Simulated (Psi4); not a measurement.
# WOF4 (SMILES O=[W](F)(F)(F)F) at M06-2X/def2-SVP (core potential), part 2 of 2

Psi4 1.11. The steps go on from the part before.

**3. The triplet, same level**

job.inp reads:

```
memory 1600 MB

molecule {
  0 3
  O     -3.07787253    -0.46663007    -0.89040116
  W     -0.07704413    -0.01167851    -0.02227987
  F     -0.23383471     2.20591510     2.67005073
  F      1.01041766     2.72199930    -1.90255737
  F      1.81158595    -1.96673246    -2.21360629
  F      0.56672886    -2.48289226     2.35883174
  units au
  symmetry c1
  no_reorient
  no_com
}

set basis def2-SVP
set reference uks
set puream true
set e_convergence 1e-09
set d_convergence 1e-06
set scf_type pk
set dft_radial_points 99
set dft_spherical_points 590
set maxiter 150
set level_shift 0.3
set level_shift_cutoff 1e-09

e = gradient("m06-2x")
print_variables()
```

Started as:

```sh
$ psi4 job.inp job.out -n 1
```

job.out:

```text
Psi4 1.11 release

gradient() will perform analytic gradient computation.

   => Loading Basis Set <=

    Name: DEF2-SVP
    Role: ORBITAL
    Keyword: BASIS

    !!!  WARNING: ECP capability is in beta. Please check occupations closely.  !!!

         ---------------------------------------------------------
                                   SCF
                              UKS Reference
                        1 Threads,   1525 MiB Core
         ---------------------------------------------------------

  ==> Geometry <==

    Molecular point group: c1
    Full point group: C1

    Geometry (in Bohr), charge = 0, multiplicity = 3:

       Center              X                  Y                   Z               Mass
    ------------   -----------------  -----------------  -----------------  -----------------
         O           -3.077872530000    -0.466630070000    -0.890401160000    15.994914619570
         W           -0.077044130000    -0.011678510000    -0.022279870000   183.950930920000
         F           -0.233834710000     2.205915100000     2.670050730000    18.998403162730
         F            1.010417660000     2.721999300000    -1.902557370000    18.998403162730
         F            1.811585950000    -1.966732460000    -2.213606290000    18.998403162730
         F            0.566728860000    -2.482892260000     2.358831740000    18.998403162730

  Running in c1 symmetry.

  Rotational constants: A =      0.09220  B =      0.09220  C =      0.06972 [cm^-1]
  Rotational constants: A =   2764.17905  B =   2764.07572  C =   2090.26821 [MHz]
  Nuclear repulsion =  326.344038974300247

  Charge       = 0
  Multiplicity = 3
  Electrons    = 58
  Nalpha       = 30
  Nbeta        = 28

  ==> Algorithm <==

  SCF Algorithm Type is PK.
  DIIS enabled.
  MOM disabled.
  Fractional occupation disabled.
  Guess Type is SAD.
  Energy threshold   = 1.00e-09
  Density threshold  = 1.00e-06
  Integral threshold = 1.00e-12

  ==> Primary Basis <==

  Basis Set: DEF2-SVP
    Blend: DEF2-SVP
    Number of shells: 42
    Number of basis functions: 102
    Number of Cartesian functions: 112
    Spherical Harmonics?: true
    Max angular momentum: 3

  Core potential: DEF2-SVP
    Number of shells: 4
    Number of ECP primitives: 10
    Number of ECP core electrons: 60
    Max angular momentum: 3

  ==> DFT Potential <==

   => LibXC <=

    Version 7.1.2

   => Composite Functional: M06-2X <=

    Deriv               =              1
    GGA                 =           TRUE
    Meta                =           TRUE

    Exchange Hybrid     =           TRUE
    MP2 Hybrid          =          FALSE

   => Exchange Functionals <=

    1.0000   XC_HYB_MGGA_X_M06_2X

   => Exact (HF) Exchange <=

    0.5400               HF

   => Correlation Functionals <=

    1.0000   XC_MGGA_C_M06_2X

   => LibXC Density Thresholds  <==

    XC_MGGA_C_M06_2X:  1.00E-12
    XC_HYB_MGGA_X_M06_2X:  1.00E-15

   => Molecular Quadrature <=

    Radial Scheme          =       TREUTLER
    Pruning Scheme         =           NONE
    Nuclear Scheme         =       TREUTLER

    Blocking Scheme        =         OCTREE
    BS radius alpha        =              1
    Pruning alpha          =              1
    Radial Points          =             99
    Spherical Points       =            590
    Total Points           =         337905
    Total Blocks           =           2494
    Max Points             =            256
    Max Functions          =             98
    Weights Tolerance      =       1.00E-15

  ==> Integral Setup <==

  Using in-core PK algorithm.
   Calculation information:
      Number of atoms:                   6
      Number of AO shells:              42
      Number of primitives:             79
      Number of atomic orbitals:       112
      Number of basis functions:       102

      Integral cutoff                 1.00e-12
      Number of threads:                 1

  Performing in-core PK
  Using 27599262 doubles for integral storage.
  We computed 333935 shell quartets total.
  Whereas there are 408156 unique shell quartets.

  ==> DiskJK: Disk-Based J/K Matrices <==

    J tasked:                  Yes
    K tasked:                  Yes
    wK tasked:                  No
    Memory [MiB]:              825
    Schwarz Cutoff:          1E-12

  Cached 16.7% of DFT collocation blocks in 0.301 [GiB].

  Minimum eigenvalue in the overlap matrix is 8.8110130733E-03.
  Reciprocal condition number of the overlap matrix is 2.1814651395E-03.
    Using symmetric orthogonalization.

  ==> Pre-Iterations <==

  SCF Guess: Superposition of Atomic Densities via on-the-fly atomic UHF (no occupation information).

   -------------------------
    Irrep   Nso     Nmo
   -------------------------
     A        102     102
   -------------------------
    Total     102     102
   -------------------------

  ==> Iterations <==

                        Total Energy        Delta E     RMS |[F,P]|

   @UKS iter SAD:  -539.93850712319067   -5.39939e+02   0.00000e+00
   @UKS iter   1:  -540.70951797264524   -7.71011e-01   9.12863e-03 ADIIS/DIIS/SHIFT
   @UKS iter   2:  -540.79356033820568   -8.40424e-02   9.02654e-03 ADIIS/DIIS/SHIFT
   @UKS iter   3:  -541.04419298580672   -2.50633e-01   2.14640e-03 ADIIS/DIIS/SHIFT
   @UKS iter   4:  -541.06406092245982   -1.98679e-02   3.68987e-04 ADIIS/DIIS/SHIFT
   @UKS iter   5:  -541.06575536851994   -1.69445e-03   1.89413e-04 ADIIS/DIIS/SHIFT
   @UKS iter   6:  -541.06649818936364   -7.42821e-04   1.19472e-04 ADIIS/DIIS/SHIFT
   @UKS iter   7:  -541.06694621108215   -4.48022e-04   8.94418e-05 DIIS/SHIFT
   @UKS iter   8:  -541.06738097601772   -4.34765e-04   6.45270e-05 DIIS/SHIFT
   @UKS iter   9:  -541.06761485940922   -2.33883e-04   4.92780e-05 DIIS/SHIFT
   @UKS iter  10:  -541.06778263270553   -1.67773e-04   4.07747e-05 DIIS/SHIFT
   @UKS iter  11:  -541.06788959257460   -1.06960e-04   3.10929e-05 DIIS/SHIFT
   @UKS iter  12:  -541.06796673993358   -7.71474e-05   2.56112e-05 DIIS/SHIFT
   @UKS iter  13:  -541.06801364419812   -4.69043e-05   2.06558e-05 DIIS/SHIFT
   @UKS iter  14:  -541.06804927600308   -3.56318e-05   1.88208e-05 DIIS/SHIFT
   @UKS iter  15:  -541.06807695495229   -2.76789e-05   1.65328e-05 DIIS/SHIFT
   @UKS iter  16:  -541.06808844307841   -1.14881e-05   1.10954e-05 DIIS/SHIFT
   @UKS iter  17:  -541.06809614854376   -7.70547e-06   9.28419e-06 DIIS/SHIFT
   @UKS iter  18:  -541.06809963622482   -3.48768e-06   6.75315e-06 DIIS/SHIFT
   @UKS iter  19:  -541.06810102068573   -1.38446e-06   4.17859e-06 DIIS/SHIFT
   @UKS iter  20:  -541.06810166480773   -6.44122e-07   3.06579e-06 DIIS/SHIFT
   @UKS iter  21:  -541.06810195618755   -2.91380e-07   1.96541e-06 DIIS/SHIFT
   @UKS iter  22:  -541.06810210528147   -1.49094e-07   1.35580e-06 DIIS/SHIFT
   @UKS iter  23:  -541.06810218608814   -8.08067e-08   1.01935e-06 DIIS/SHIFT
   @UKS iter  24:  -541.06810223691048   -5.08223e-08   8.01976e-07 DIIS/SHIFT
   @UKS iter  25:  -541.06810226855123   -3.16408e-08   6.93583e-07 DIIS/SHIFT
   @UKS iter  26:  -541.06810229315977   -2.46085e-08   5.51463e-07 DIIS/SHIFT
   @UKS iter  27:  -541.06810230475526   -1.15955e-08   4.58095e-07 DIIS/SHIFT
   @UKS iter  28:  -541.06810231420639   -9.45113e-09   4.57472e-07 DIIS/SHIFT
   @UKS iter  29:  -541.06810231958445   -5.37807e-09   3.92039e-07 DIIS/SHIFT
   @UKS iter  30:  -541.06810232330349   -3.71904e-09   3.15394e-07 DIIS/SHIFT
   @UKS iter  31:  -541.06810232658324   -3.27975e-09   2.34310e-07 DIIS/SHIFT
   @UKS iter  32:  -541.06810232924374   -2.66050e-09   1.82548e-07 DIIS/SHIFT
   @UKS iter  33:  -541.06810233029250   -1.04876e-09   1.78197e-07 DIIS/SHIFT
   @UKS iter  34:  -541.06810233107319   -7.80688e-10   1.73236e-07 DIIS/SHIFT
  Energy and wave function converged.

  ==> Post-Iterations <==

   Electrons on quadrature grid:
      Nalpha   =   29.9999987978 ; deviation = -1.202e-06
      Nbeta    =   27.9999989626 ; deviation = -1.037e-06
      Ntotal   =   57.9999977604 ; deviation = -2.240e-06

   @Spin Contamination Metric:   7.534215654E-03
   @S^2 Expected:                2.000000000E+00
   @S^2 Observed:                2.007534216E+00
   @S   Expected:                1.000000000E+00
   @S   Observed:                1.000000000E+00

    Orbital Energies [Eh]
    ---------------------

    Alpha Occupied:

       1A    -25.275848     2A    -25.275747     3A    -25.252626
       4A    -25.252527     5A    -19.829906     6A     -3.281882
       7A     -1.929662     8A     -1.902243     9A     -1.897927
      10A     -1.325851    11A     -1.304385    12A     -1.290199
      13A     -1.269519    14A     -1.210165    15A     -0.681705
      16A     -0.647775    17A     -0.640398    18A     -0.633698
      19A     -0.631341    20A     -0.600749    21A     -0.570340
      22A     -0.560117    23A     -0.551950    24A     -0.542991
      25A     -0.530964    26A     -0.528381    27A     -0.521045
      28A     -0.519970    29A     -0.511341    30A     -0.292065

    Alpha Virtual:

      31A      0.241177    32A      0.254296    33A      0.293436
      34A      0.316622    35A      0.363138    36A      0.367866
      37A      0.371907    38A      0.402736    39A      0.527368
      40A      0.588152    41A      0.594334    42A      0.596016
      43A      0.615732    44A      0.618976    45A      1.027656
      46A      1.033170    47A      1.110008    48A      1.196428
      49A      1.225203    50A      1.229661    51A      1.244454
      52A      1.289119    53A      1.307577    54A      1.336214
      55A      1.468368    56A      1.506480    57A      1.519609
      58A      1.553641    59A      1.626188    60A      1.633869
      61A      1.635726    62A      1.705991    63A      1.706708
      64A      1.749105    65A      1.754107    66A      1.758713
      67A      1.781508    68A      1.785670    69A      1.803463
      70A      1.807441    71A      1.823395    72A      2.049555
      73A      2.208032    74A      2.221249    75A      2.347236
      76A      2.810117    77A      2.829734    78A      3.054700
      79A      3.092850    80A      3.394204    81A      3.406259
      82A      3.415945    83A      3.417900    84A      3.421093
      85A      3.434729    86A      3.439886    87A      3.442606
      88A      3.445251    89A      3.462635    90A      3.496092
      91A      3.511249    92A      3.529127    93A      3.560512
      94A      3.584284    95A      3.617130    96A      3.632632
      97A      3.709378    98A      3.896360    99A      4.164043
     100A      4.181742   101A     68.117872   102A    576.013949

    Beta Occupied:

       1A    -25.271479     2A    -25.271378     3A    -25.250652
       4A    -25.250553     5A    -19.815623     6A     -3.254107
       7A     -1.917983     8A     -1.857930     9A     -1.853349
      10A     -1.314468    11A     -1.299486    12A     -1.276837
      13A     -1.263346    14A     -1.140590    15A     -0.629662
      16A     -0.620489    17A     -0.618231    18A     -0.600068
      19A     -0.586665    20A     -0.582027    21A     -0.539775
      22A     -0.538558    23A     -0.529836    24A     -0.521638
      25A     -0.515749    26A     -0.511262    27A     -0.510932
      28A     -0.491156

    Beta Virtual:

      29A      0.003734    30A      0.264440    31A      0.272680
      32A      0.292583    33A      0.298670    34A      0.323587
      35A      0.370974    36A      0.372101    37A      0.378175
      38A      0.420920    39A      0.542119    40A      0.592017
      41A      0.597613    42A      0.606874    43A      0.621868
      44A      0.623132    45A      1.063701    46A      1.065926
      47A      1.129682    48A      1.227669    49A      1.237805
      50A      1.273632    51A      1.279593    52A      1.298776
      53A      1.347206    54A      1.354615    55A      1.480465
      56A      1.515763    57A      1.526579    58A      1.569476
      59A      1.630188    60A      1.645600    61A      1.647214
      62A      1.709892    63A      1.714181    64A      1.757490
      65A      1.759487    66A      1.761608    67A      1.794662
      68A      1.800384    69A      1.812091    70A      1.818830
      71A      1.826970    72A      2.050480    73A      2.217221
      74A      2.227820    75A      2.348317    76A      2.868921
      77A      2.899996    78A      3.100263    79A      3.113998
      80A      3.399146    81A      3.421802    82A      3.424421
      83A      3.426174    84A      3.427227    85A      3.441766
      86A      3.444070    87A      3.447486    88A      3.449673
      89A      3.468005    90A      3.499907    91A      3.519366
      92A      3.532212    93A      3.569084    94A      3.595043
      95A      3.627898    96A      3.641795    97A      3.715601
      98A      3.906245    99A      4.173378   100A      4.188946
     101A     68.103393   102A    576.030668

    Final Occupation by Irrep:
              A
    DOCC [    28 ]
    SOCC [     2 ]
    NA   [    30 ]
    NB   [    28 ]

  @UKS Final Energy:  -541.06810233107319

   => Energetics <=

    Nuclear Repulsion Energy =            326.3440389743002470
    One-Electron Energy =               -1422.6755550742454943
    Two-Electron Energy =                 583.1677274130041724
    DFT Exchange-Correlation Energy =     -27.9043136441321629
    Empirical Dispersion Energy =           0.0000000000000000
    VV10 Nonlocal Energy =                  0.0000000000000000
    Total Energy =                       -541.0681023310731916

  UHF NO Occupations:
  HONO-2 :   28  A 1.9978927
  HONO-1 :   29  A 1.0000000
  HONO-0 :   30  A 1.0000000
  LUNO+0 :   31  A 0.0021073
  LUNO+1 :   32  A 0.0003292
  LUNO+2 :   33  A 0.0002752
  LUNO+3 :   34  A 0.0002163

Computation Completed

Properties will be evaluated at   0.000000,   0.000000,   0.000000 [a0]

Properties computed using the SCF density matrix

 Multipole Moments:

 ------------------------------------------------------------------------------------
     Multipole            Electronic (a.u.)      Nuclear  (a.u.)        Total (a.u.)
 ------------------------------------------------------------------------------------

 L = 1.  Multiply by 2.5417464519 to convert [e a0] to [Debye]
 Dipole X            :         -3.3990188            2.6924818           -0.7065370
 Dipole Y            :         -0.5150961            0.4080674           -0.1070287
 Dipole Z            :         -0.9837535            0.7793418           -0.2044116
 Magnitude           :                                                    0.7432589

 ------------------------------------------------------------------------------------

	total time  =         87 seconds =       1.45 minutes

         ------------------------------------------------------------
                                   SCF GRAD
         ------------------------------------------------------------

  ==> Geometry <==

    Molecular point group: c1
    Full point group: C1

    Geometry (in Bohr), charge = 0, multiplicity = 3:

       Center              X                  Y                   Z               Mass
    ------------   -----------------  -----------------  -----------------  -----------------
         O           -3.077872530000    -0.466630070000    -0.890401160000    15.994914619570
         W           -0.077044130000    -0.011678510000    -0.022279870000   183.950930920000
         F           -0.233834710000     2.205915100000     2.670050730000    18.998403162730
         F            1.010417660000     2.721999300000    -1.902557370000    18.998403162730
         F            1.811585950000    -1.966732460000    -2.213606290000    18.998403162730
         F            0.566728860000    -2.482892260000     2.358831740000    18.998403162730

  Nuclear repulsion =  326.344038974300247

  ==> Basis Set <==

  Basis Set: DEF2-SVP
    Blend: DEF2-SVP
    Number of shells: 42
    Number of basis functions: 102
    Number of Cartesian functions: 112
    Spherical Harmonics?: true
    Max angular momentum: 3

  Core potential: DEF2-SVP
    Number of shells: 4
    Number of ECP primitives: 10
    Number of ECP core electrons: 60
    Max angular momentum: 3

  ==> DirectJKGrad: Integral-Direct SCF Gradients <==

    Gradient:                    1
    J tasked:                  Yes
    K tasked:                  Yes
    wK tasked:                  No
    Integrals threads:           1
    Schwarz Cutoff:          1E-12

  ==> DFT Potential <==

   => LibXC <=

    Version 7.1.2

   => Composite Functional: M06-2X <=

    Deriv               =              1
    GGA                 =           TRUE
    Meta                =           TRUE

    Exchange Hybrid     =           TRUE
    MP2 Hybrid          =          FALSE

   => Exchange Functionals <=

    1.0000   XC_HYB_MGGA_X_M06_2X

   => Exact (HF) Exchange <=

    0.5400               HF

   => Correlation Functionals <=

    1.0000   XC_MGGA_C_M06_2X

   => LibXC Density Thresholds  <==

    XC_MGGA_C_M06_2X:  1.00E-12
    XC_HYB_MGGA_X_M06_2X:  1.00E-15

   => Molecular Quadrature <=

    Radial Scheme          =       TREUTLER
    Pruning Scheme         =           NONE
    Nuclear Scheme         =       TREUTLER

    Blocking Scheme        =         OCTREE
    BS radius alpha        =              1
    Pruning alpha          =              1
    Radial Points          =             99
    Spherical Points       =            590
    Total Points           =         337905
    Total Blocks           =           2494
    Max Points             =            256
    Max Functions          =             98
    Weights Tolerance      =       1.00E-15

  -Total Gradient:
     Atom            X                  Y                   Z
    ------   -----------------  -----------------  -----------------
       1        0.177327355612     0.026885673202     0.051293915404
       2       -0.140688246405    -0.021325273137    -0.040693909370
       3       -0.004631177423    -0.016994493706    -0.020419591671
       4       -0.008846433268    -0.017518888316     0.010893587843
       5       -0.019068132076     0.013393094297     0.013557951300
       6       -0.006244995902     0.015234148522    -0.015254484328

	total time  =          6 seconds =       0.10 minutes

  Variable Map:
  ----------------------------------------------------------------------------
  "CURRENT ENERGY"              =>    -541.068102331073
  "CURRENT REFERENCE ENERGY"    =>    -541.068102331073
  "DD SOLVATION ENERGY"         =>       0.000000000000
  "DFT FUNCTIONAL TOTAL ENERGY" =>    -541.068102331073
  "DFT TOTAL ENERGY"            =>    -541.068102331073
  "DFT VV10 ENERGY"             =>       0.000000000000
  "DFT XC ENERGY"               =>     -27.904313644132
  "GRID ELECTRONS ALPHA"        =>      29.999998797805
  "GRID ELECTRONS BETA"         =>      27.999998962639
  "GRID ELECTRONS TOTAL"        =>      57.999997760445
  "NUCLEAR REPULSION ENERGY"    =>     326.344038974300
  "ONE-ELECTRON ENERGY"         =>   -1422.675555074245
  "PCM POLARIZATION ENERGY"     =>       0.000000000000
  "PE ENERGY"                   =>       0.000000000000
  "SCF ITERATION ENERGY"        =>    -541.068102331073
  "SCF ITERATIONS"              =>      34.000000000000
  "SCF TOTAL ENERGY"            =>    -541.068102331073
  "TWO-ELECTRON ENERGY"         =>     583.167727413004
  "XC GRID RADIAL POINTS"       =>      99.000000000000
  "XC GRID SPHERICAL POINTS"    =>     590.000000000000
  "XC GRID TOTAL POINTS"        =>  337905.000000000000

  Array Variable Map:
  ----------------------------------------------------------------------------
  "CURRENT DIPOLE"              =>      -0.706536991699 ... -0.204411640396 1 by 3
  "CURRENT GRADIENT"            =>       0.177327355612 ... -0.015254484328 6 by 3
  "DFT TOTAL GRADIENT"          =>       0.177327355612 ... -0.015254484328 6 by 3
  "SCF DIPOLE"                  =>      -0.706536991699 ... -0.204411640396 1 by 3
  "SCF TOTAL ENERGIES"          =>    -539.938507123191 ... -541.068102331073 1 by 35
  "SCF TOTAL GRADIENT"          =>       0.177327355612 ... -0.015254484328 6 by 3

    Psi4 run time: 0:01:33.13
```

Wall time 94 s (1 thread of Intel Xeon 6975P-C (Granite Rapids), shared host); peak memory 0.74 GiB.

**4. What came out**

What follows sums up all 2 parts.

At M06-2X/def2-SVP (core potential):

| quantity | value |
| --- | --- |
| singlet: total energy | -541.25994 Eh |
| singlet: dipole moment | 0.27 D |
| singlet: HOMO energy | -13.47 eV |
| singlet: LUMO energy | -3.13 eV |
| singlet: HOMO–LUMO gap | 10.34 eV |
| triplet: total energy | -541.06810 Eh |
| triplet: dipole moment | 1.89 D |
| triplet: HOMO energy (highest over α and β) | -7.95 eV |
| triplet: ⟨S²⟩ | 2.008 |
| triplet: largest force on an atom | 9.593 eV/Å |
| vertical energy of the triplet above the singlet | 5.220 eV |

At this shape the triplet lies 5.22 eV (504 kJ/mol) above the singlet.
